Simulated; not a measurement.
CH5BClFSi, SMILES B[Si](C)(F)Cl: vertical energies of changing the electron count, run with the program's Python interface.

`ch5bclfsi.py`
```python
import dft as az

config = {
    "basis": "cc-pVDZ",
    "functional": "B3LYP",
    "dispersion": "d4",
}


def energy_of(molecule, charge=0, unpaired=0):
    calc = (
        molecule.calculation()
        .basis(gaussian=config["basis"])
        .functional(config["functional"], dispersion=config["dispersion"])
    )
    if charge:
        calc = calc.charge(charge)
    if unpaired:
        calc = calc.spin("collinear", total=unpaired)
    return calc.run(threads=1).report["free_energy_ev"]

GEOMETRY = """
B    -1.33420    0.77860    0.74890
Si    0.45520    0.41890    0.27950
C     0.48560   -1.11840   -0.78430
F     1.42170    0.18560    1.68830
Cl    1.27810    2.01860   -0.80590
H    -2.17070    1.04340   -0.11990
H    -1.68880    0.86280    1.87350
H    -0.02770   -0.94060   -1.70600
H     1.57590   -1.33080   -0.98990
H     0.08800   -1.96930   -0.18130
"""

geometry = az.Crystal.molecule()
for line in GEOMETRY.strip().splitlines():
    symbol, *xyz = line.split()
    geometry = geometry.atom(symbol, [float(v) for v in xyz])

parent = energy_of(geometry, 0, 0)
cation = energy_of(geometry, 1, 1)
print(f"E(N)   = {parent:.5f} eV")
print(f"E(N-1) = {cation:.5f} eV  (1 unpaired)")
print(f"vertical ionisation energy {cation - parent:.3f} eV")
```

What does it cost to change the electron count at this fixed geometry?

At this unrelaxed geometry removing an electron costs 10.38 eV.

The run itself:

```console
$ python ch5bclfsi.py
E(N)   = -24915.45503 eV
E(N-1) = -24905.07595 eV  (1 unpaired)
vertical ionisation energy 10.379 eV
```

Total energies depend on the basis set; only differences at equal settings carry meaning. The geometry is a force-field or estimated start, not a minimum of this method, and the basis set is short of its limit. All parts are taken at fixed geometry, without zero-point energy. At an unrelaxed start these energies can be a whole eV from those at the minimum, and a small affinity can change sign. b3lyp holds the VWN-RPA fit, as in Gaussian; the form of ORCA and Turbomole is b3lyp5. Run time: 21 s on 1 thread of Intel(R) Xeon(R) Processor @ 2.30GHz, on a shared host, peak memory 0.39 GiB.
